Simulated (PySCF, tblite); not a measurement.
# C6H6FN: changes of charge, electronic excitations, EPR parameters, part 2 of 3

tblite 0.8.0 and PySCF 2.14.0. Atoms count from 0. The steps go on from the part before.

## Step 10: Geometry optimisation at PBE0-D3(BJ)/def2-SVP

This step treats C₆H₆FN+ (doublet), labelled `N[C]1C=CC(=[F+])C=C1` (the label fixes atoms and charge, not where charge and spin sit).

What the job is given:

```
{"job": {"xc": "PBE0", "basis": "def2-SVP", "d3": "d3bj", "grid": 1, "kind": "geom"}, "charge": 1, "multiplicity": 2}
N      2.243133    -0.260496    -0.169281
C      0.929740    -0.107946    -0.073886
C      0.350411     1.197865    -0.078389
C     -1.003007     1.354184     0.020021
C     -1.817997     0.212081     0.125318
F     -3.116645     0.363372     0.219609
C     -1.279305    -1.087825     0.132223
C      0.074016    -1.246736     0.034578
H      2.858045     0.539727    -0.245647
H      2.664781    -1.180590    -0.166022
H      0.996699     2.058686    -0.160365
H     -1.463497     2.330622     0.019108
H     -1.945866    -1.933164     0.214737
H      0.511098    -2.234020     0.038364
```

The program printed:

```text
step   0  E = -385.86974869  max force = 0.012271
step   1  E = -385.87026055  max force = 0.003063
step   2  E = -385.86945629  max force = 0.010651
step   3  E = -385.87044598  max force = 0.004113
step   4  E = -385.87056763  max force = 0.001489
step   5  E = -385.87056972  max force = 0.000243
optimisation converged
```

Run time: 81 s. Hardware: 1 thread of Arm Neoverse V1, shared host; peak memory 0.63 GiB.

Relaxation path: (the energy doesn't fall at every step)

| step | energy from step 0 (eV) | largest force component (eV/Å) |
| --- | --- | --- |
| 0 | 0.0000 | 0.6310 |
| 1 | -0.0139 | 0.1575 |
| 2 | 0.0080 | 0.5477 |
| 3 | -0.0190 | 0.2115 |
| 4 | -0.0223 | 0.0766 |
| 5 | -0.0223 | 0.0125 |

Distances of close pairs at the start and the end, largest changes first:

| bond | before (Å) | after (Å) | change (Å) |
| --- | --- | --- | --- |
| C2–H10 | 1.080 | 1.092 | +0.013 |
| C4–F5 | 1.311 | 1.298 | -0.013 |
| C7–H13 | 1.080 | 1.092 | +0.013 |
| C3–H11 | 1.080 | 1.092 | +0.012 |
| C6–H12 | 1.080 | 1.092 | +0.012 |
| C1–C2 | 1.429 | 1.434 | +0.005 |
| C1–C7 | 1.429 | 1.434 | +0.005 |
| C3–C4 | 1.407 | 1.411 | +0.004 |

The final coordinates are the input of the step that follows.

| at the end point | value |
| --- | --- |
| point group (found at 0.08 Å tolerance) | C2v |
| rotational constants (GHz, main isotopes) | 5.368, 1.507, 1.177 |
| ⟨S²⟩ | 0.770 |

## Step 11: Harmonic vibrations (C6H6FN+ (doublet), N[C]1C=CC(=[F+])C=C1): PBE0-D3(BJ)/def2-SVP

What the job is given:

```
{"job": {"xc": "PBE0", "basis": "def2-SVP", "d3": "d3bj", "grid": 2, "kind": "hessian"}, "charge": 1, "multiplicity": 2}
N      2.227173    -0.283221    -0.294175
C      0.919631    -0.116648    -0.124060
C      0.360123     1.203008    -0.095660
C     -0.987553     1.370941     0.077912
C     -1.805170     0.230055     0.226407
F     -3.082280     0.393221     0.391048
C     -1.283418    -1.081149     0.204759
C      0.063425    -1.256014     0.031338
H      2.853030     0.509707    -0.407083
H      2.645944    -1.209064    -0.318693
H      1.014940     2.069525    -0.213329
H     -1.447732     2.360639     0.105040
H     -1.964416    -1.925864     0.325988
H      0.492905    -2.260283     0.009313
```

The program printed:

```text
coarse grid: 12384 points
cycle   1  E = -385.7676794771  dE =  1.652e+00  |g| = 3.475e-01  |ddm| = 3.176e+00
cycle   2  E = -385.7335588280  dE =  3.412e-02  |g| = 4.864e-01  |ddm| = 8.120e-01
cycle   3  E = -385.8197563718  dE = -8.620e-02  |g| = 5.500e-02  |ddm| = 4.645e-01
cycle   4  E = -385.8206454887  dE = -8.891e-04  |g| = 2.760e-02  |ddm| = 7.576e-02
cycle   5  E = -385.8210501826  dE = -4.047e-04  |g| = 8.516e-03  |ddm| = 3.908e-02
cycle   6  E = -385.8211038463  dE = -5.366e-05  |g| = 5.815e-03  |ddm| = 1.735e-02
cycle   7  E = -385.8211359064  dE = -3.206e-05  |g| = 2.621e-03  |ddm| = 9.026e-03
cycle   8  E = -385.8211507931  dE = -1.489e-05  |g| = 1.201e-03  |ddm| = 8.718e-03
cycle   9  E = -385.8211536282  dE = -2.835e-06  |g| = 5.643e-04  |ddm| = 3.781e-03
final grid: 122080 points
cycle  10  E = -385.8705594141  dE = -3.119e-05  |g| = 4.785e-03  |ddm| = 2.631e-02
cycle  11  E = -385.8705557516  dE =  3.663e-06  |g| = 5.943e-03  |ddm| = 1.116e-02
cycle  12  E = -385.8705706374  dE = -1.489e-05  |g| = 1.011e-03  |ddm| = 6.489e-03
cycle  13  E = -385.8705710294  dE = -3.920e-07  |g| = 1.427e-04  |ddm| = 1.196e-03
cycle  14  E = -385.8705710469  dE = -1.754e-08  |g| = 1.433e-04  |ddm| = 3.223e-04
cycle  15  E = -385.8705710648  dE = -1.787e-08  |g| = 4.903e-05  |ddm| = 2.109e-04
cycle  16  E = -385.8705710741  dE = -9.385e-09  |g| = 2.540e-05  |ddm| = 2.284e-04
cycle  17  E = -385.8705710758  dE = -1.657e-09  |g| = 1.559e-05  |ddm| = 1.130e-04
cycle  18  E = -385.8705710760  dE = -2.389e-10  |g| = 5.268e-06  |ddm| = 3.849e-05
cycle  19  E = -385.8705710761  dE = -1.990e-11  |g| = 2.404e-06  |ddm| = 8.682e-06
converged SCF energy = -385.8705710761

mode    cm-1
  1     131.0
  2     319.2
  3     353.0
  4     383.2
  5     440.2
  6     461.4
  7     526.3
  8     572.4
  9     623.8
 10     635.8
 11     733.6
 12     781.6
 13     803.0
 14     868.6
 15     868.9
 16     985.8
 17     995.2
 18     995.9
 19    1030.2
 20    1140.6
 21    1172.3
 22    1303.3
 23    1345.4
 24    1413.0
 25    1459.4
 26    1523.9
 27    1563.7
 28    1567.7
 29    1660.2
 30    1712.8
 31    3228.5
 32    3229.0
 33    3249.1
 34    3249.4
 35    3568.8
 36    3690.6
ZPE 290.616  H(298)-E 309.912  G(298)-E 210.849 kJ/mol  S 332.26 J/(mol K)
```

Wall time 16 min (1 thread of Arm Neoverse V1, shared host); peak memory 2.3 GiB.

Zero-point energy 290.62 kJ/mol (xTB gave 274.72).

## Step 12: Single point (C₆H₆FN): wB97X-D3(BJ)/ma-def2-TZVP

Geometry: PBE0-D3(BJ)/def2-SVP, that of another charge or spin state.

The job, as its differences from that of step 11:

```diff
@@ -1,2 +1,2 @@
-{"job": {"xc": "PBE0", "basis": "def2-SVP", "d3": "d3bj", "grid": 2, "kind": "hessian"}, "charge": 1, "multiplicity": 2}
+{"job": {"kind": "sp", "xc": "wB97X", "basis": "ma-def2-TZVP", "d3": "d3bj", "grid": 2}, "charge": 0, "multiplicity": 1}
 N      2.227173    -0.283221    -0.294175
```

The program printed:

```text
coarse grid: 12384 points
cycle   1  E = -387.0765052003  dE =  1.864e+00  |g| = 5.267e-01  |ddm| = 4.064e+00
cycle   2  E = -387.1039875106  dE = -2.748e-02  |g| = 4.684e-01  |ddm| = 9.171e-01
cycle   3  E = -387.1346183896  dE = -3.063e-02  |g| = 6.341e-02  |ddm| = 3.154e-01
cycle   4  E = -387.1353446067  dE = -7.262e-04  |g| = 2.524e-02  |ddm| = 1.101e-01
cycle   5  E = -387.1354879048  dE = -1.433e-04  |g| = 6.308e-03  |ddm| = 3.623e-02
cycle   6  E = -387.1354975910  dE = -9.686e-06  |g| = 1.501e-03  |ddm| = 9.714e-03
final grid: 122080 points
cycle   7  E = -387.1148234069  dE = -6.580e-05  |g| = 5.156e-03  |ddm| = 1.324e-01
cycle   8  E = -387.1148244768  dE = -1.070e-06  |g| = 4.776e-03  |ddm| = 1.306e-02
cycle   9  E = -387.1148273834  dE = -2.907e-06  |g| = 4.806e-04  |ddm| = 2.521e-03
cycle  10  E = -387.1148274314  dE = -4.795e-08  |g| = 2.169e-04  |ddm| = 1.280e-03
cycle  11  E = -387.1148274436  dE = -1.222e-08  |g| = 3.423e-05  |ddm| = 3.344e-04
cycle  12  E = -387.1148274442  dE = -6.443e-10  |g| = 1.854e-05  |ddm| = 1.279e-04
converged SCF energy = -387.1148274442
```

Run time: 25 s. Hardware: 1 thread of Arm Neoverse V1, shared host; peak memory 1.5 GiB.

## Step 13: Single point (C6H6FN+ (doublet), N[C]1C=CC(=[F+])C=C1): wB97X-D3(BJ)/ma-def2-TZVP

Geometry: PBE0-D3(BJ)/def2-SVP.

The job, as its differences from that of step 12:

```diff
@@ -1,2 +1,2 @@
-{"job": {"kind": "sp", "xc": "wB97X", "basis": "ma-def2-TZVP", "d3": "d3bj", "grid": 2}, "charge": 0, "multiplicity": 1}
+{"job": {"kind": "sp", "xc": "wB97X", "basis": "ma-def2-TZVP", "d3": "d3bj", "grid": 2}, "charge": 1, "multiplicity": 2}
 N      2.227173    -0.283221    -0.294175
```

The program printed:

```text
final grid: 122080 points
cycle   1  E = -386.8341376381  dE = -2.063e-02  |g| = 1.617e-01  |ddm| = 5.389e-01
cycle   2  E = -386.8395500580  dE = -5.412e-03  |g| = 1.241e-01  |ddm| = 2.625e-01
cycle   3  E = -386.8462329245  dE = -6.683e-03  |g| = 1.917e-02  |ddm| = 9.569e-02
cycle   4  E = -386.8464608959  dE = -2.280e-04  |g| = 7.546e-03  |ddm| = 1.645e-02
cycle   5  E = -386.8466132625  dE = -1.524e-04  |g| = 3.745e-03  |ddm| = 1.896e-02
cycle   6  E = -386.8466550438  dE = -4.178e-05  |g| = 2.299e-03  |ddm| = 8.335e-03
cycle   7  E = -386.8466766563  dE = -2.161e-05  |g| = 1.133e-03  |ddm| = 7.718e-03
cycle   8  E = -386.8466825821  dE = -5.926e-06  |g| = 6.409e-04  |ddm| = 4.334e-03
cycle   9  E = -386.8466836827  dE = -1.101e-06  |g| = 3.098e-04  |ddm| = 1.741e-03
cycle  10  E = -386.8466839641  dE = -2.814e-07  |g| = 1.218e-04  |ddm| = 1.013e-03
cycle  11  E = -386.8466840139  dE = -4.984e-08  |g| = 5.110e-05  |ddm| = 4.001e-04
cycle  12  E = -386.8466840190  dE = -5.120e-09  |g| = 3.199e-05  |ddm| = 1.056e-04
converged SCF energy = -386.8466840190
```

Wall time 57 s (1 thread of Arm Neoverse V1, shared host); peak memory 1.6 GiB.

## Step 14: Single point (C₆H₆FN): wB97X-D3(BJ)/ma-def2-TZVP in acetonitrile

Geometry: PBE0-D3(BJ)/def2-SVP.

What the job is given:

```
{"job": {"kind": "sp", "xc": "wB97X", "basis": "ma-def2-TZVP", "d3": "d3bj", "grid": 2, "solvent": "acetonitrile"}, "charge": 0, "multiplicity": 1}
N      2.294896    -0.272748    -0.331318
C      0.933605    -0.110572    -0.137595
C      0.353575     1.168921    -0.116228
C     -1.020370     1.332577     0.028321
C     -1.833763     0.214235     0.152915
F     -3.154399     0.368851     0.294730
C     -1.290421    -1.063353     0.134060
C      0.083969    -1.222376    -0.010775
H      2.872512     0.519744    -0.083020
H      2.683793    -1.149572    -0.009914
H      0.991858     2.050537    -0.218058
H     -1.471045     2.326651     0.046927
H     -1.950546    -1.926963     0.234357
H      0.509299    -2.229226    -0.029702
```

The program printed:

```text
final grid: 122080 points
cycle   1  E = -387.1362128376  dE = -1.249e-03  |g| = 1.974e-02  |ddm| = 6.917e-01
cycle   2  E = -387.1363509458  dE = -1.381e-04  |g| = 1.049e-02  |ddm| = 1.738e-01
cycle   3  E = -387.1363825655  dE = -3.162e-05  |g| = 3.109e-03  |ddm| = 4.255e-02
cycle   4  E = -387.1363887568  dE = -6.191e-06  |g| = 1.117e-03  |ddm| = 4.210e-02
cycle   5  E = -387.1363892534  dE = -4.966e-07  |g| = 3.463e-04  |ddm| = 5.784e-03
cycle   6  E = -387.1363893188  dE = -6.539e-08  |g| = 9.619e-05  |ddm| = 1.739e-03
cycle   7  E = -387.1363893289  dE = -1.015e-08  |g| = 4.882e-05  |ddm| = 7.223e-04
cycle   8  E = -387.1363893301  dE = -1.239e-09  |g| = 1.449e-05  |ddm| = 1.744e-04
converged SCF energy = -387.1363893301
```

It took 25 s on 1 thread of Arm Neoverse V1, shared host; peak memory 1.6 GiB.

## Step 15: Single point (C6H6FN+ (doublet), N[C]1C=CC(=[F+])C=C1): wB97X-D3(BJ)/ma-def2-TZVP in acetonitrile

Geometry: PBE0-D3(BJ)/def2-SVP.

What the job is given:

```
{"job": {"kind": "sp", "xc": "wB97X", "basis": "ma-def2-TZVP", "d3": "d3bj", "grid": 2, "solvent": "acetonitrile"}, "charge": 1, "multiplicity": 2}
N      2.227173    -0.283221    -0.294175
C      0.919631    -0.116648    -0.124060
C      0.360123     1.203008    -0.095660
C     -0.987553     1.370941     0.077912
C     -1.805170     0.230055     0.226407
F     -3.082280     0.393221     0.391048
C     -1.283418    -1.081149     0.204759
C      0.063425    -1.256014     0.031338
H      2.853030     0.509707    -0.407083
H      2.645944    -1.209064    -0.318693
H      1.014940     2.069525    -0.213329
H     -1.447732     2.360639     0.105040
H     -1.964416    -1.925864     0.325988
H      0.492905    -2.260283     0.009313
```

The program printed:

```text
final grid: 122080 points
cycle   1  E = -386.9376691330  dE = -1.673e-03  |g| = 2.140e-02  |ddm| = 3.746e-01
cycle   2  E = -386.9379257268  dE = -2.566e-04  |g| = 1.611e-02  |ddm| = 1.076e-01
cycle   3  E = -386.9380679951  dE = -1.423e-04  |g| = 5.462e-03  |ddm| = 2.092e-02
cycle   4  E = -386.9381407231  dE = -7.273e-05  |g| = 2.695e-03  |ddm| = 3.046e-02
cycle   5  E = -386.9381631814  dE = -2.246e-05  |g| = 1.867e-03  |ddm| = 6.986e-03
cycle   6  E = -386.9381768540  dE = -1.367e-05  |g| = 8.493e-04  |ddm| = 6.943e-03
cycle   7  E = -386.9381802994  dE = -3.445e-06  |g| = 3.453e-04  |ddm| = 3.972e-03
cycle   8  E = -386.9381806880  dE = -3.887e-07  |g| = 1.612e-04  |ddm| = 1.149e-03
cycle   9  E = -386.9381807902  dE = -1.021e-07  |g| = 9.320e-05  |ddm| = 7.394e-04
cycle  10  E = -386.9381808037  dE = -1.358e-08  |g| = 3.835e-05  |ddm| = 1.790e-04
cycle  11  E = -386.9381808094  dE = -5.638e-09  |g| = 2.126e-05  |ddm| = 1.269e-04
converged SCF energy = -386.9381808094
```

It took 48 s on 1 thread of Arm Neoverse V1, shared host; peak memory 1.6 GiB.

## Step 16: Changes of charge: wB97X-D3(BJ)/ma-def2-TZVP

This step combines the energies above: geometries from PBE0-D3(BJ)/def2-SVP, zero-point and thermal terms from PBE0-D3(BJ)/def2-SVP.

What the job is given:

```
{"job": {"kind": "rx", "dirs": [1], "geom": {"xc": "PBE0", "basis": "def2-SVP", "d3": "d3bj", "grid": 1}, "hess": 1, "level": {"xc": "wB97X", "basis": "ma-def2-TZVP", "d3": "d3bj", "solvents": ["acetonitrile"]}}, "charge": 0, "multiplicity": 1}
N      2.294896    -0.272748    -0.331318
C      0.933605    -0.110572    -0.137595
C      0.353575     1.168921    -0.116228
C     -1.020370     1.332577     0.028321
C     -1.833763     0.214235     0.152915
F     -3.154399     0.368851     0.294730
C     -1.290421    -1.063353     0.134060
C      0.083969    -1.222376    -0.010775
H      2.872512     0.519744    -0.083020
H      2.683793    -1.149572    -0.009914
H      0.991858     2.050537    -0.218058
H     -1.471045     2.326651     0.046927
H     -1.950546    -1.926963     0.234357
H      0.509299    -2.229226    -0.029702
```

Output (the driver's rows laid out field by field):

```text
ionisation and electron attachment, wB97X-D3(BJ)/ma-def2-TZVP // PBE0-D3(BJ)/def2-SVP

row 1
  change                  oxidation
  charge                  1
  multiplicity            2
  vertical_ev             7.9202
  vertical_s2             0.78
  formula                 C6H6FN
  smiles                  N[C]1C=CC(=[F+])C=C1
  kept                    yes
  pieces                  1
  point_group             C2v
  adiabatic_electronic_ev 7.5857
  adiabatic_ev            7.6079
  free_energy_ev          7.6098
  s2                      0.782
  bonds_moved             0 1 1.385 1.329; 4 5 1.337 1.298; 1 2 1.405 1.434; 1 7 1.405 1.434
  spin_on                 4 C 0.328; 0 N 0.326; 7 C 0.178; 2 C 0.178
  charge_moved            0 N 0.198; 4 C 0.131; 5 F 0.096
  vertical_back_ev        7.2966
  relaxation_parent_ev    0.2891
  relaxation_ion_ev       0.3346
  reorganisation_ev       0.6237
  solution                solvent acetonitrile, absolute_potential_v 5.4176, solvation_parent_kj -28.72, solvation_ion_kj -240.22
```

Run time: 29 min. Hardware: 1 thread of Arm Neoverse V1, shared host; peak memory 1.6 GiB.

Energy taken up on oxidation, or given off on reduction (eV; adiabatic with zero-point energy):

| change | product | vertical | adiabatic | free energy | reorganisation | ⟨S²⟩ |
| --- | --- | --- | --- | --- | --- | --- |
| oxidation (multiplicity 2) | N[C]1C=CC(=[F+])C=C1 | 7.92 | 7.61 | 7.61 | 0.62 | 0.78 |

On oxidation to multiplicity 2 charge changes most on N0 (+0.20 e), C4 (+0.13 e), F5 (+0.10 e); the spin sits on C4 (0.33), N0 (0.33), C7 (0.18); the bond N0–C1 goes from 1.385 to 1.329 Å; the absolute potential is 5.42 V in acetonitrile.

## Step 17: Electronic excitations: TDDFT CAM-B3LYP/def2-SVPD

The job, as its differences from that of step 16:

```diff
@@ -1,2 +1,2 @@
-{"job": {"kind": "rx", "dirs": [1], "geom": {"xc": "PBE0", "basis": "def2-SVP", "d3": "d3bj", "grid": 1}, "hess": 1, "level": {"xc": "wB97X", "basis": "ma-def2-TZVP", "d3": "d3bj", "solvents": ["acetonitrile"]}}, "charge": 0, "multiplicity": 1}
+{"job": {"kind": "uv", "xc": "CAM-B3LYP", "basis": "def2-SVPD", "nstates": 6, "ntriplets": 0}, "charge": 0, "multiplicity": 1}
 N      2.294896    -0.272748    -0.331318
```

With the program's defaults for keys left out, this is: TDDFT CAM-B3LYP/def2-SVPD, vertical, gas phase, core orbitals frozen in the response.

The program printed:

```text
coarse grid: 12384 points
cycle   1  E = -386.2834898565  dE =  1.544e+00  |g| = 4.967e-01  |ddm| = 9.649e+00
cycle   2  E = -386.2936570900  dE = -1.017e-02  |g| = 5.099e-01  |ddm| = 2.176e+00
cycle   3  E = -386.3370545592  dE = -4.340e-02  |g| = 6.728e-02  |ddm| = 8.603e-01
cycle   4  E = -386.3377849164  dE = -7.304e-04  |g| = 3.142e-02  |ddm| = 2.072e-01
cycle   5  E = -386.3380147947  dE = -2.299e-04  |g| = 6.466e-03  |ddm| = 9.716e-02
cycle   6  E = -386.3380238331  dE = -9.038e-06  |g| = 2.110e-03  |ddm| = 2.535e-02
final grid: 122080 points
cycle   7  E = -386.4038209147  dE = -3.333e-05  |g| = 3.820e-03  |ddm| = 1.648e-01
cycle   8  E = -386.4038201925  dE =  7.222e-07  |g| = 4.480e-03  |ddm| = 1.819e-02
cycle   9  E = -386.4038240616  dE = -3.869e-06  |g| = 3.828e-04  |ddm| = 7.848e-03
cycle  10  E = -386.4038240853  dE = -2.378e-08  |g| = 1.857e-04  |ddm| = 1.345e-03
cycle  11  E = -386.4038240928  dE = -7.491e-09  |g| = 4.135e-05  |ddm| = 4.996e-04
cycle  12  E = -386.4038240933  dE = -4.210e-10  |g| = 1.215e-05  |ddm| = 1.402e-04
converged SCF energy = -386.4038240933

Static polarisability (au): isotropic 78.287, principal 47.122 85.414 102.326

Singlet excitations
state   eV       nm        f      main configurations
  1   4.6835    264.7   0.05072   H->L 0.91
  2   5.5310    224.2   0.04559   H->L+1 0.85
  3   5.7392    216.0   0.08651   H->L+2 0.81, H-1->L 0.11
  4   6.4181    193.2   0.00043   H->L+3 0.90
  5   6.5192    190.2   0.00194   H->L+4 0.92
  6   6.7604    183.4   0.00650   H->L+5 0.88
```

It took 33 s on 1 thread of Arm Neoverse V1, shared host; peak memory 1.1 GiB.

Frontier orbitals and where they lie:

| orbital | eV | atoms |
| --- | --- | --- |
| HOMO−3 | -11.21 | C4 13 %, F5 12 %, C6 12 % |
| HOMO−2 | -10.39 | N0 32 %, C4 12 %, C3 11 % |
| HOMO−1 | -8.76 | C6 20 %, C3 20 %, C7 20 % |
| HOMO | -7.19 | N0 24 %, C4 16 %, C1 15 % |
| LUMO | 0.59 | C3 18 %, C6 18 %, C7 18 % |
| LUMO+1 | 1.23 | C1 16 %, H8 11 %, H9 11 % |
| LUMO+2 | 1.44 | C1 14 %, N0 13 %, C7 10 % |

With each of the 6 states as a Gaussian band of 0.4 eV half-width at 1/e, the curve within the window shown has maxima at 264 nm (ε 2,100), 219 nm (ε 5,000) L/(mol cm). Beyond the last state computed it falls off for lack of states. The curve at chosen wavelengths:

| nm | ε (L/mol/cm) |
| --- | --- |
| 176 | 164 |
| 181 | 289 |
| 186 | 345 |
| 191 | 365 |
| 196 | 570 |
| 202 | 1460 |
| 207 | 2774 |
| 212 | 4152 |
| 217 | 4965 |
| 222 | 4887 |
| 227 | 4085 |
| 232 | 3020 |
| 237 | 2123 |
| 243 | 1565 |
| 248 | 1522 |
| 253 | 1708 |
| 258 | 1939 |
| 263 | 2071 |
| 268 | 2035 |
| 273 | 1836 |
| 278 | 1531 |
| 284 | 1119 |
| 289 | 804 |
| 294 | 545 |
| 299 | 352 |
| 304 | 217 |

Further results of this job:

| property | computed |
| --- | --- |
| dipole moment (D) | 3.03 |
| polarisability (Å³) | 11.60 |
| HOMO–LUMO gap (eV) | 7.79 |
| −ε(HOMO) (eV) | 7.19 |

## Step 18: EPR parameters (C₆H₆FN+ (doublet), N[C]1C=CC(=[F+])C=C1): UKS B3LYP, pcH-1 on C F H N

What the job is given:

```
{"job": {"kind": "epr", "basis": "pcH-1"}, "charge": 1, "multiplicity": 2}
N      2.227173    -0.283221    -0.294175
C      0.919631    -0.116648    -0.124060
C      0.360123     1.203008    -0.095660
C     -0.987553     1.370941     0.077912
C     -1.805170     0.230055     0.226407
F     -3.082280     0.393221     0.391048
C     -1.283418    -1.081149     0.204759
C      0.063425    -1.256014     0.031338
H      2.853030     0.509707    -0.407083
H      2.645944    -1.209064    -0.318693
H      1.014940     2.069525    -0.213329
H     -1.447732     2.360639     0.105040
H     -1.964416    -1.925864     0.325988
H      0.492905    -2.260283     0.009313
```

With the program's defaults for keys left out, this is: UKS B3LYP, pcH-1 on C F H N, non-relativistic, mean-field spin-orbit, GIAO.

The program printed:

```text
UKS, coarse grid
  cycle   1  E = -386.53667908  |g| = 3.72e-01
  cycle   2  E = -386.48975421  |g| = 5.48e-01
  cycle   3  E = -386.58887032  |g| = 6.88e-02
  cycle   4  E = -386.58998701  |g| = 3.64e-02
  cycle   5  E = -386.59054555  |g| = 9.41e-03
  cycle   6  E = -386.59058933  |g| = 5.64e-03
  cycle   7  E = -386.59061125  |g| = 2.77e-03
  cycle   8  E = -386.59061945  |g| = 1.14e-03
  cycle   9  E = -386.59062215  |g| = 4.86e-04
UKS, final grid
  cycle   1  E = -386.59058631  |g| = 8.05e-04
  cycle   2  E = -386.59058541  |g| = 1.65e-03
  cycle   3  E = -386.59058668  |g| = 1.27e-04
  cycle   4  E = -386.59058670  |g| = 9.71e-05
  cycle   5  E = -386.59058672  |g| = 2.48e-05
  cycle   6  E = -386.59058672  |g| = 8.38e-06
E = -386.59058672 Eh   <S^2> = 0.7638 (exact 0.7500)
g shifts (ppm)      1          2          3
  rmc          -209       -209       -209
  gc              2         55         36
  oz_so         -37       1394       2240
  total        -243       1239       2068
hyperfine (MHz)  atom isotope    a_iso     a_fc   dipolar eigenvalues
    0   14N      14.93      14.93    -17.23    -17.12     34.35
    1   13C     -11.05     -11.05    -12.02     -9.61     21.63
    2   13C      10.48      10.48    -14.52    -13.44     27.97
    3   13C     -16.70     -16.70     -5.31      2.31      3.00
    4   13C      29.26      29.26    -30.33    -29.79     60.12
    5   19F      78.06      78.06   -165.87   -154.83    320.70
    6   13C     -16.71     -16.71     -5.33      2.32      3.00
    7   13C      10.51      10.51    -14.54    -13.47     28.01
    8    1H     -26.62     -26.62    -18.81     -5.54     24.34
    9    1H     -26.62     -26.62    -18.81     -5.54     24.34
   10    1H     -12.91     -12.91     -6.28     -2.82      9.09
   11    1H       1.63       1.63     -2.77     -0.85      3.62
   12    1H       1.64       1.64     -2.77     -0.85      3.62
   13    1H     -12.93     -12.93     -6.29     -2.82      9.10
```

Wall time 50 s (1 thread of Arm Neoverse V1, shared host); peak memory 1 GiB.

Principal g values 2.00208, 2.00356, 2.00439; g(iso) = 2.00334, against 2.00232 for a free electron.

Hyperfine couplings; where a row names several nuclei, a(iso) is their mean (it holds for fast rotation or exchange) and the dipolar term the largest among them:

| nuclei | isotope | a(iso) (MHz) | a(iso) (G, at g = 2.0023) | largest dipolar term (MHz) |
| --- | --- | --- | --- | --- |
| F5 | 19F | 78.1 | 27.9 | 320.7 |
| C4 | 13C | 29.3 | 10.4 | 60.1 |
| H8, H9 | 1H | -26.6 | -9.5 | 24.3 |
| C3, C6 | 13C | -16.7 | -6.0 | -5.3 |
| N0 | 14N | 14.9 | 5.3 | 34.3 |
| H10, H13 | 1H | -12.9 | -4.6 | 9.1 |
| C1 | 13C | -11.1 | -3.9 | 21.6 |
| C2, C7 | 13C | 10.5 | 3.7 | 28.0 |
| H11, H12 | 1H | 1.6 | 0.6 | 3.6 |

Mulliken spin populations:

N0 0.33; C1 0.11; C2 0.16; C3 -0.06; C4 0.33; F5 0.06; C6 -0.06; C7 0.17; H8 -0.01; H9 -0.01; H10 -0.01; H11 0.00; H12 0.00; H13 -0.01

In first order the couplings over 0.8 MHz of 19F, 1H, 14N give 150 distinct lines over 67.9 G, if the averaged nuclei exchange fast.

(Continued in part 3 of 3.)
